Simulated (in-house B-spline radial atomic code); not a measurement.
**Np⁸³⁺: excited configurations**

How much energy does it take to promote electrons of Np⁸³⁺ to other shells? Each configuration is solved by itself and compared with the reference.

Program: in-house B-spline radial atomic code version 1. Level of theory: non-relativistic Hartree-Fock, average of configuration, point nucleus, basis-set limit. These are calculated values, not measurements, unless marked.

## Step 1: The atom as given

| Quantity | Value |
| --- | --- |
| element | neptunium (Z = 93) |
| charge | +83 |
| electrons | 10 |
| configuration | [He] 2s2 2p6 |
| Hamiltonian | non-relativistic |
| nucleus | point |

The outer shells:

[He] 2s2 2p6
```
[He] core
2s [↑↓]
2p [↑↓][↑↓][↑↓]
```

Settings, as recorded:

```ini
Z = 93
electrons = 10.0
configuration = [He] 2s2 2p6
hamiltonian = nr
method = hf
spin_polarised = False
```

This reference run was done before. Its total energy is -16497.854000 hartree, and its levels are (the highest eight at most):

| orbital | occupation | energy (eV) | <r> (bohr) |
| --- | --- | --- | --- |
| 1s | 2 | -111706.2 | 0.01625 |
| 2s | 2 | -25887.9 | 0.06688 |
| 2p | 6 | -25398.8 | 0.05639 |

## Step 2: Configuration [He] 2p6 3s1 3p1

Settings, as recorded:

```ini
Z = 93
electrons = 10.0
configuration = [He] 2p6 3s1 3p1
hamiltonian = nr
method = hf
spin_polarised = False
```

Results of the run (chosen fields of its result record, rounded):

```text
{
  "status": "converged",
  "iterations": 7,
  "energy [hartree]": {"total": -15405.226301, "kinetic": 15405.2263003, "nuclear": -31488.1570215, "coulomb": 805.751375312, "exact_exchange": -128.04695511},
  "orbitals [hartree, bohr; first row names the columns]": [
    ["name", "occ", "eps", "<r>"],
    ["1s", 2.0, -4122.6027, 0.016244],
    ["2p", 6.0, -944.05792, 0.056076],
    ["3s", 1.0, -411.45786, 0.15362],
    ["3p", 1.0, -406.51118, 0.1438]
  ],
  "sum_r [bohr^k]": {"-1": 338.5823, "1": 0.6663726, "2": 0.07401353},
  "energy_minus_base [hartree]": 1092.6277
}
```

It took 0.04 s on 1 thread, shared host.

energy_minus_base is the energy less that of the reference run.

## Step 3: The excitation energies

| net move | configuration | energy above the reference (eV) | largest <r> (bohr) |
| --- | --- | --- | --- |
| 2×2s → 3p, 3s | [He] 2p6 3s1 3p1 | 29731.9 | 0.154 |

What this shows: The promotion costs 29731.9 eV. Koopmans' estimate of the ionisation threshold is 25398.8 eV; 1 configuration exceeds it by over 2 % and could autoionise. These are averages over configurations, without correlation, not spectroscopic levels.
